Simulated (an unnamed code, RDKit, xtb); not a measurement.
**C4H8F2O: ranking a sample of isomers**

Which of a sample of isomers of C4H8F2O is the most stable in the gas at 298.15 K, and what are its properties? The sample is small against all isomers, and the most stable one of this formula need not be in it.

The funnel: GFN2-xTB relaxations, single points with a density functional, relaxations at PBE-D3(BJ)/def2-SVP, harmonic vibrations (at GFN2-xTB), and a last energy at a higher level. All values are calculated.

### 1 Possible bonding patterns

Isomers were taken from a list of plausible structures; this is a sample, not all of them. That gives 14 candidates.

```csv
label,SMILES,spin
c092,CC(C)(O)C(F)F,singlet
c217,CCO[C@H](F)CF,singlet
c275,C[C@@H](F)[C@H](F)CO,singlet
c320,CCOCC(F)F,singlet
c348,CO[C@H](C)C(F)F,singlet
c441,C[C@H](CO)C(F)F,singlet
c462,CC(C)OC(F)F,singlet
c522,OCC[C@H](F)CF,singlet
c544,C[C@@H](O)[C@@H](F)CF,singlet
c619,COC[C@H](F)CF,singlet
c840,CC(C)(F)OCF,singlet
c845,CCC(F)(F)OC,singlet
c892,CCCOC(F)F,singlet
c980,C[C@H](F)O[C@@H](C)F,singlet
```

Candidates are built by distance geometry, with a force field where one applies, in up to four conformers (letters a to d).

### 2 First filter: tight binding

All 47 starts are relaxed the same way. One of them, c522a (taken from a list of plausible isomers, embedded by distance geometry and MMFF94), in full:

Input file start.xyz:

```xyz
15
c522a
C     -0.783170    -1.154964     0.930960
C     -0.130549    -0.186704     1.873617
C     -0.054773     1.244315     1.372103
C      0.674490     1.463271     0.054320
F     -1.348779     1.666525     1.229570
F      0.896311     2.785614    -0.160756
O      0.083338    -1.376786    -0.173819
H     -0.385064    -2.066792    -0.750651
H     -1.748381    -0.775794     0.542373
H     -0.921967    -2.096190     1.414674
H      0.927802    -0.556640     2.074154
H     -0.655703    -0.194415     2.856364
H      0.397769     1.911444     2.099013
H      0.054181     1.083488    -0.801002
H      1.611904     0.919300     0.011440
```

Launch:

```console
xtb start.xyz --gfn 2 --opt
```

Log, shortened:

```text
* xtb version 6.7.1
[...]
          :  # basis functions                  36          :
[...]
          :  # electrons                        44          :
[...]
          :  Hamiltonian                  GFN2-xTB          :
[...]
          :  net charge                          0          :
          :  unpaired electrons                  0          :
[...]
   *** convergence criteria satisfied after 10 iterations ***
[...]
   *** GEOMETRY OPTIMIZATION CONVERGED AFTER 13 ITERATIONS ***
[...]
   *** convergence criteria satisfied after 3 iterations ***
[...]
         ::                     SUMMARY                     ::
         :::::::::::::::::::::::::::::::::::::::::::::::::::::
         :: total energy             -26.167214266608 Eh    ::
         :: gradient norm              0.000721501339 Eh/a0 ::
         :: HOMO-LUMO gap             11.921893757383 eV    ::
         ::.................................................::
         :: SCC energy               -26.360740124566 Eh    ::
         :: -> isotropic ES            0.052823022972 Eh    ::
         :: -> anisotropic ES          0.001284648445 Eh    ::
         :: -> anisotropic XC         -0.006360942615 Eh    ::
         :: -> dispersion             -0.008009231646 Eh    ::
         :: repulsion energy           0.193525857958 Eh    ::
         :: add. restraining           0.000000000000 Eh    ::
         :: total charge              -0.000000000000 e     ::
         :::::::::::::::::::::::::::::::::::::::::::::::::::::
[...]
        22        2.0000           -0.4277535             -11.6398 (HOMO)
        23                          0.0103680               0.2821 (LUMO)
[...]
     #   Z          covCN         q      C6AA      α(0)
     1   6 C        3.673     0.083    19.429     6.317
     2   6 C        3.802    -0.077    21.968     6.673
     3   6 C        3.659     0.137    18.620     6.193
     4   6 C        3.609     0.097    19.466     6.373
     5   9 F        0.785    -0.256    11.831     4.063
     6   9 F        0.784    -0.251    11.776     4.054
     7   8 O        1.655    -0.448    21.797     6.302
     8   1 H        0.805     0.293     0.742     1.353
     9   1 H        0.923     0.038     2.476     2.461
    10   1 H        0.923     0.028     2.612     2.527
    11   1 H        0.925     0.067     2.114     2.273
    12   1 H        0.924     0.063     2.161     2.299
    13   1 H        0.924     0.067     2.118     2.276
    14   1 H        0.924     0.079     1.990     2.206
[...]
     #   Z sym  total        # sym  WBO       # sym  WBO       # sym  WBO
 ---------------------------------------------------------------------------
     1   6 C    3.958 --     2 C    1.006     7 O    0.994    10 H    0.971
                             9 H    0.970
     2   6 C    3.994 --     1 C    1.006     3 C    0.994    12 H    0.973
                            11 H    0.972
     3   6 C    3.907 --     2 C    0.994     4 C    0.990    13 H    0.959
                             5 F    0.926
     4   6 C    3.899 --     3 C    0.990    14 H    0.967    15 H    0.966
                             6 F    0.940
     5   9 F    0.998 --     3 C    0.926
     6   9 F    1.000 --     4 C    0.940
     7   8 O    1.949 --     1 C    0.994     8 H    0.900
     8   1 H    0.914 --     7 O    0.900
     9   1 H    0.999 --     1 C    0.970
[...]
molecular dipole:
                 x           y           z       tot (Debye)
 q only:       -0.038      -1.290       0.210
   full:       -0.173      -1.532       0.190       3.948
molecular quadrupole (traceless):
[...]
          | TOTAL ENERGY              -26.167214266608 Eh   |
          | GRADIENT NORM               0.000721501339 Eh/α |
          | HOMO-LUMO GAP              11.921893757383 eV   |
           -------------------------------------------------
[...]
```

### 3 The minima found

47 of the 47 relaxations converged; 2 ended on a minimum already found. 45 distinct structures remain, the lowest 22 here:

```csv
label,start,SMILES after,spin,energy (kcal/mol)
c845b,drawn,CCC(F)(F)OC,singlet,0.0
c845a,drawn,CCC(F)(F)OC,singlet,0.2
c840a,drawn,CC(C)(F)OCF,singlet,2.7
c980a,drawn,C[C@H](F)O[C@@H](C)F,singlet,4.8
c845d,drawn,CCC(F)(F)OC,singlet,5.1
c462a,drawn,CC(C)OC(F)F,singlet,5.2
c845c,drawn,CCC(F)(F)OC,singlet,5.4
c840c,drawn,CC(C)(F)OCF,singlet,6.0
c892d,drawn,CCCOC(F)F,singlet,8.5
c892a,drawn,CCCOC(F)F,singlet,8.5
c892b,drawn,CCCOC(F)F,singlet,8.5
c892c,drawn,CCCOC(F)F,singlet,8.6
c092a,drawn,CC(C)(O)C(F)F,singlet,9.9
c092b,drawn,CC(C)(O)C(F)F,singlet,10.2
c441c,drawn,C[C@H](CO)C(F)F,singlet,12.0
c441b,drawn,C[C@H](CO)C(F)F,singlet,12.2
c441d,drawn,C[C@H](CO)C(F)F,singlet,12.3
c217d,drawn,CCO[C@H](F)CF,singlet,13.3
c217c,drawn,CCO[C@H](F)CF,singlet,13.5
c217a,drawn,CCO[C@H](F)CF,singlet,13.6
c441a,drawn,C[C@H](CO)C(F)F,singlet,14.2
c544c,drawn,C[C@@H](O)[C@@H](F)CF,singlet,14.6
```

### 4 Second filter: single points

A choice of the minima (the low ones first, few conformers of a pattern, up to a cap) and the lowest that fell apart get a single point at r2SCAN-D4/def2-SVP on the tight-binding geometry, and one at HF/STO-3G for comparison. The lowest singlets are also tried as triplets at the same geometry (label ending in t). Within 30 kcal/mol but not screened, among others: c845d, c845c, c892b, c892c, c441d, c217a, c441a, c348a, c275d, c275a and 19 more. The first, c845b:

Input file input.yaml:

```yaml
crystal:
  periodic: [false, false, false]
  atoms:
    - {symbol: C, position_ang: [0.556947, 1.849613, -0.200976]}
    - {symbol: C, position_ang: [1.152190, 0.447969, -0.172531]}
    - {symbol: C, position_ang: [0.063177, -0.609093, -0.069179]}
    - {symbol: C, position_ang: [-1.838384, -1.518784, -1.105169]}
    - {symbol: F, position_ang: [0.639527, -1.855501, 0.049165]}
    - {symbol: F, position_ang: [-0.616326, -0.479597, 1.118428]}
    - {symbol: O, position_ang: [-0.774375, -0.565374, -1.115156]}
    - {symbol: H, position_ang: [1.352598, 2.587162, -0.258257]}
    - {symbol: H, position_ang: [-0.093345, 1.962270, -1.064119]}
    - {symbol: H, position_ang: [-0.023559, 2.030796, 0.700251]}
    - {symbol: H, position_ang: [1.811299, 0.320442, 0.687349]}
    - {symbol: H, position_ang: [1.712742, 0.242685, -1.084558]}
    - {symbol: H, position_ang: [-2.481797, -1.365717, -0.236432]}
    - {symbol: H, position_ang: [-2.394130, -1.339738, -2.021085]}
    - {symbol: H, position_ang: [-1.441377, -2.535881, -1.096752]}
basis:
  gaussian:
    orbitals: def2-SVP
hamiltonian:
  xc: {name: r2SCAN}
  dispersion: d4
scf:
  lower_state_search: off
```

Launch:

```console
dft run input.yaml --threads 4 --pin off --max-ram 7830MiB --events-out events.jsonl --progress --plain --runs-dir runs
```

Log, shortened:

```text
Warning: RAYON_NUM_THREADS=4 ignored (pool sized by the plan → 4); use --threads N
Functional definition: r2SCAN
  name "r2SCAN"
[...]
1535 factors; their error is unknown
[...]
mean field -11744.92465619 eV, -431.6180201191 hartree, gradient 2.6e-6 eV, S^2 0.000000; 0 other end points of the search recorded, 0 dependent functions left out
reference -11744.92466640 eV, -431.6180204943 hartree; 29, 29 occupied and 109, 109 virtual orbitals, 1535 factors
Total energy: -11744.99899025 eV, -431.6207518453 hartree
Checks for a lower state left out: stability, starts, cluster_reference, orbital_swaps, neighbouring_geometries, increment
```

Run time: 1.2 s. Hardware: 4 threads of Intel Xeon Platinum 8375C at 2.90GHz (Ice Lake), shared host; peak memory 0.19 GiB.

Relative energies in kcal/mol, each column from its lowest structure that stays in one piece:

| label | SMILES | spin | GFN2-xTB | HF/STO-3G | r2SCAN-D4/def2-SVP |
| --- | --- | --- | --- | --- | --- |
| c845a | CCC(F)(F)OC | singlet | 0.2 | 0.0 | 0.0 |
| c845b | CCC(F)(F)OC | singlet | 0.0 | 0.4 | 0.1 |
| c462a | CC(C)OC(F)F | singlet | 5.2 | 5.4 | 4.7 |
| c092a | CC(C)(O)C(F)F | singlet | 9.9 | 13.7 | 5.6 |
| c840a | CC(C)(F)OCF | singlet | 2.7 | 6.9 | 5.8 |
| c980a | C[C@H](F)O[C@@H](C)F | singlet | 4.8 | 5.3 | 5.9 |
| c092b | CC(C)(O)C(F)F | singlet | 10.2 | 14.7 | 6.5 |
| c892a | CCCOC(F)F | singlet | 8.5 | 6.1 | 8.4 |
| c840c | CC(C)(F)OCF | singlet | 6.0 | 7.8 | 8.8 |
| c892d | CCCOC(F)F | singlet | 8.5 | 7.4 | 9.0 |
| c441c | C[C@H](CO)C(F)F | singlet | 12.0 | 16.4 | 10.7 |
| c441b | C[C@H](CO)C(F)F | singlet | 12.2 | 16.8 | 11.5 |
| c544a | C[C@@H](O)[C@@H](F)CF | singlet | 14.9 | 23.8 | 18.7 |
| c544c | C[C@@H](O)[C@@H](F)CF | singlet | 14.6 | 24.1 | 19.4 |
| c217d | CCO[C@H](F)CF | singlet | 13.3 | 17.6 | 21.7 |
| c217c | CCO[C@H](F)CF | singlet | 13.5 | 17.4 | 22.9 |
| c462at | CC(C)OC(F)F | triplet | – | – | 202.0 |
| c845at | CCC(F)(F)OC | triplet | – | – | 215.0 |

### 5 Refinement at PBE-D3(BJ)/def2-SVP

6 candidates are relaxed at PBE-D3(BJ)/def2-SVP (chosen among the lowest in one piece, one conformer a pattern). The first, c845a:

Input file input.yaml:

```yaml
crystal:
  periodic: [false, false, false]
  atoms:
    - symbol: C
      position_ang: [-1.814071, -2.535972, 0.213542]
    - symbol: C
      position_ang: [-1.632999, -1.037279, 0.415152]
    - symbol: C
      position_ang: [-0.267381, -0.563777, -0.062950]
    - symbol: C
      position_ang: [1.112579, 1.325185, -0.301063]
    - symbol: F
      position_ang: [0.732626, -1.251591, 0.581838]
    - symbol: F
      position_ang: [-0.071718, -0.906944, -1.378978]
    - symbol: O
      position_ang: [-0.133281, 0.760821, 0.114240]
    - symbol: H
      position_ang: [-2.798163, -2.837628, 0.560724]
    - symbol: H
      position_ang: [-1.720404, -2.790719, -0.839194]
    - symbol: H
      position_ang: [-1.061264, -3.086854, 0.771767]
    - symbol: H
      position_ang: [-2.378712, -0.471621, -0.144116]
    - symbol: H
      position_ang: [-1.709960, -0.770216, 1.469483]
    - symbol: H
      position_ang: [1.038089, 2.384889, -0.075187]
    - symbol: H
      position_ang: [1.939717, 0.877891, 0.253842]
    - symbol: H
      position_ang: [1.262106, 1.176534, -1.372296]
basis:
  gaussian:
    orbitals: def2-SVP
scf:
  lower_state_search: "off"
hamiltonian:
  xc: {name: PBE}
  dispersion: d3bj
relax:
  f_tol: 0.006
```

Launch:

```console
dft run input.yaml --threads 4 --pin off --max-ram 7830MiB --events-out events.jsonl --progress --plain --runs-dir runs
```

Log, shortened:

```text
Warning: RAYON_NUM_THREADS=4 ignored (pool sized by the plan → 4); use --threads N
[...]
Functional definition: PBE
  name "PBE"
[...]
1535 factors; their error is unknown
[...]
mean field -11737.72285031 eV, -431.3533586345 hartree, gradient 8.2e-6 eV, S^2 0.000000; 0 other end points of the search recorded, 0 dependent functions left out
[...]
reference -11737.72288655 eV, -431.3533599665 hartree; 29, 29 occupied and 109, 109 virtual orbitals, 1535 factors
relax step   1: F+E_penalty+E_count = -11737.99938718 eV  Δ(F+E_penalty+E_count) = +0.000e0 eV  max|allowed force component| = 6.600e-1 eV/Å  Δτ_max = 0.0000 Å  (18 SCF iters, accepted)
[...]
relax step   4: F+E_penalty+E_count = -11738.07229838 eV  Δ(F+E_penalty+E_count) = -1.642e-4 eV  max|allowed force component| = 2.338e-2 eV/Å  Δτ_max = 0.0017 Å  (14 SCF iters, accepted)
[...]
Atom 6 at    -0.133131     0.768140     0.116281 Å, force     0.000909    -0.001164     0.000650 eV/Å
Atom 7 at    -2.833488    -2.851503     0.580223 Å, force     0.001193    -0.000363    -0.000539 eV/Å
Atom 8 at    -1.747575    -2.830405    -0.847811 Å, force    -0.000074    -0.000246     0.001147 eV/Å
Atom 9 at    -1.072273    -3.126859     0.783046 Å, force    -0.000907     0.000351    -0.000566 eV/Å
Atom 10 at    -2.374860    -0.459294    -0.151935 Å, force     0.000803    -0.000734     0.000352 eV/Å
Atom 11 at    -1.704378    -0.754086     1.470265 Å, force    -0.000419     0.000338    -0.001398 eV/Å
Atom 12 at     1.044578     2.420697    -0.069303 Å, force     0.000604    -0.000815    -0.000702 eV/Å
Atom 13 at     1.959690     0.895761     0.263942 Å, force    -0.000357     0.000605    -0.000243 eV/Å
Atom 14 at     1.275670     1.198181    -1.383162 Å, force     0.000262     0.000039     0.000730 eV/Å
Dipole moment:    -0.058343     0.162201     0.052561 e Å
Checks for a lower state left out: stability, starts, cluster_reference, orbital_swaps, neighbouring_geometries, increment
```

Wall time 4.8 s (4 threads of Intel Xeon Platinum 8375C at 2.90GHz (Ice Lake), shared host); peak memory 0.19 GiB.

Energy change by step (eV): 0.0000, -0.0650, -0.0727, -0.0729, -0.0729.

After the run. Bond lengths: C1–C2 1.526 Å, C2–C3 1.518 Å, C3–F5 1.386 Å, C3–F6 1.385 Å, C3–O7 1.362 Å, C4–O7 1.431 Å, C1–H8 1.107 Å, C1–H9 1.108 Å, C1–H10 1.108 Å, C2–H11 1.109 Å, C2–H12 1.109 Å, C4–H13 1.105 Å, C4–H14 1.109 Å, C4–H15 1.109 Å. Some angles: C1–C2–C3 113.2°, C2–C3–F5 110.5°, C2–C3–F6 110.5°, C2–C3–O7 110.3°, F5–C3–F6 104.3°, F5–C3–O7 110.6°, F6–C3–O7 110.6°, C3–O7–C4 115.8°, C1–C2–H11 111.6°, C1–C2–H12 111.5°.

### 6 After refinement

```
label     spin  r2SCAN-D4/def2-SVP (kcal/mol)  PBE-D3(BJ)/def2-SVP, relaxed (kcal/mol)   time
c845a  singlet                            0.0                                      0.0  4.8 s
c462a  singlet                            4.7                                      3.5   11 s
c092a  singlet                            5.6                                      4.9  6.3 s
c980a  singlet                            5.9                                      5.1  9.3 s
c840a  singlet                            5.8                                      5.4  6.6 s
c892a  singlet                            8.4                                      7.0  8.7 s
```

c845a: Bond lengths: C1–C2 1.526 Å, C2–C3 1.518 Å, C3–F5 1.386 Å, C3–F6 1.385 Å, C3–O7 1.362 Å, C4–O7 1.431 Å, C1–H8 1.107 Å, C1–H9 1.108 Å, C1–H10 1.108 Å, C2–H11 1.109 Å, C2–H12 1.109 Å, C4–H13 1.105 Å, C4–H14 1.109 Å, C4–H15 1.109 Å. Some angles: C1–C2–C3 113.2°, C2–C3–F5 110.5°, C2–C3–F6 110.5°, C2–C3–O7 110.3°, F5–C3–F6 104.3°, F5–C3–O7 110.6°, F6–C3–O7 110.6°, C3–O7–C4 115.8°, C1–C2–H11 111.6°, C1–C2–H12 111.5°.

c462a: Bond lengths: C1–C2 1.522 Å, C2–C3 1.527 Å, C4–F5 1.379 Å, C4–F6 1.351 Å, C2–O7 1.448 Å, C4–O7 1.358 Å, C1–H8 1.109 Å, C1–H9 1.107 Å, C1–H10 1.108 Å, C2–H11 1.117 Å, C3–H12 1.109 Å, C3–H13 1.108 Å, C3–H14 1.106 Å, C4–H15 1.119 Å. Some angles: C1–C2–C3 113.2°, C1–C2–O7 106.3°, C3–C2–O7 110.9°, F5–C4–F6 107.0°, F5–C4–O7 111.7°, F6–C4–O7 107.7°, C2–O7–C4 116.4°, C1–C2–H11 109.2°, C3–C2–H11 109.2°, O7–C2–H11 107.8°.

c092a: Bond lengths: C1–C2 1.537 Å, C2–C3 1.527 Å, C2–C4 1.542 Å, C4–F5 1.362 Å, C4–F6 1.382 Å, C2–O7 1.423 Å, C1–H8 1.108 Å, C1–H9 1.109 Å, C1–H10 1.107 Å, C3–H11 1.107 Å, C3–H12 1.106 Å, C3–H13 1.108 Å, O7–H14 0.977 Å, C4–H15 1.115 Å. Some angles: C1–C2–C3 111.9°, C1–C2–C4 108.9°, C1–C2–O7 110.8°, C3–C2–C4 110.0°, C3–C2–O7 106.8°, C4–C2–O7 108.3°, C2–C4–F5 111.5°, C2–C4–F6 108.3°, F5–C4–F6 107.2°, C2–C1–H8 110.5°.

c980a: Bond lengths: C1–C2 1.512 Å, C3–C4 1.512 Å, C2–F5 1.388 Å, C3–F6 1.387 Å, C2–O7 1.399 Å, C3–O7 1.399 Å, C1–H8 1.106 Å, C1–H9 1.107 Å, C1–H10 1.107 Å, C2–H11 1.119 Å, C3–H12 1.119 Å, C4–H13 1.107 Å, C4–H14 1.106 Å, C4–H15 1.107 Å. Some angles: C1–C2–F5 109.2°, C1–C2–O7 108.6°, F5–C2–O7 110.4°, C4–C3–F6 109.2°, C4–C3–O7 108.6°, F6–C3–O7 110.4°, C2–O7–C3 116.6°, C1–C2–H11 112.6°, F5–C2–H11 106.3°, O7–C2–H11 109.7°.

### 7 Vibrations and thermal terms

The lowest few in one piece go on as finalists (c892a drops out). In this search the thermal terms come from GFN2-xTB at its own nearest minimum. The first, c845a:

Input file start.xyz:

```xyz
15
c845a
C     -1.831275    -2.549013     0.220170
C     -1.619089    -1.049171     0.404938
C     -0.257991    -0.575431    -0.071270
C      1.111443     1.341358    -0.295311
F      0.750773    -1.255433     0.591780
F     -0.070930    -0.900224    -1.405050
O     -0.133131     0.768140     0.116281
H     -2.833488    -2.851503     0.580223
H     -1.747575    -2.830405    -0.847811
H     -1.072273    -3.126859     0.783046
H     -2.374860    -0.459294    -0.151935
H     -1.704378    -0.754086     1.470265
H      1.044578     2.420697    -0.069303
H      1.959690     0.895761     0.263942
H      1.275670     1.198181    -1.383162
```

Launch:

```console
xtb start.xyz --gfn 2 --ohess tight
```

Log, shortened:

```text
* xtb version 6.7.1
[...]
          :  # basis functions                  36          :
[...]
          :  # electrons                        44          :
[...]
          :  Hamiltonian                  GFN2-xTB          :
[...]
          :  net charge                          0          :
          :  unpaired electrons                  0          :
[...]
   *** convergence criteria satisfied after 10 iterations ***
[...]
   *** GEOMETRY OPTIMIZATION CONVERGED AFTER 6 ITERATIONS ***
[...]
   *** convergence criteria satisfied after 3 iterations ***
[...]
         ::                     SUMMARY                     ::
         :::::::::::::::::::::::::::::::::::::::::::::::::::::
         :: total energy             -26.195854829712 Eh    ::
         :: gradient norm              0.000208631324 Eh/a0 ::
         :: HOMO-LUMO gap             11.960294765066 eV    ::
         ::.................................................::
         :: SCC energy               -26.394833466890 Eh    ::
         :: -> isotropic ES            0.051267011010 Eh    ::
         :: -> anisotropic ES         -0.001497559770 Eh    ::
         :: -> anisotropic XC         -0.007044165941 Eh    ::
         :: -> dispersion             -0.007679683378 Eh    ::
         :: repulsion energy           0.198978637177 Eh    ::
         :: add. restraining           0.000000000000 Eh    ::
         :: total charge               0.000000000000 e     ::
         :::::::::::::::::::::::::::::::::::::::::::::::::::::
[...]
        22        2.0000           -0.4509824             -12.2719 (HOMO)
        23                         -0.0114497              -0.3116 (LUMO)
[...]
molecular dipole:
                 x           y           z       tot (Debye)
 q only:       -0.378       0.342       0.216
   full:       -0.347       0.384       0.211       1.421
molecular quadrupole (traceless):
[...]
          | TOTAL ENERGY              -26.195854829712 Eh   |
          | TOTAL ENTHALPY            -26.069128315550 Eh   |
          | TOTAL FREE ENERGY         -26.111048552994 Eh   |
          | GRADIENT NORM               0.000208655650 Eh/α |
[...]
```

### 8 Thermal terms of the finalists

As xtb prints them, at 298.15 K, with its own treatment of low modes:

```csv
label,SMILES,spin,lowest mode (cm⁻¹),zero-point (kcal/mol),G − E (kcal/mol)
c845a,CCC(F)(F)OC,singlet,73,73.7,53.2
c462a,CC(C)OC(F)F,singlet,41,74.0,53.4
c092a,CC(C)(O)C(F)F,singlet,69,73.6,53.3
c980a,C[C@H](F)O[C@@H](C)F,singlet,38,73.6,52.9
c840a,CC(C)(F)OCF,singlet,73,73.6,53.2
```

(Part 1 of 2 ends here.)
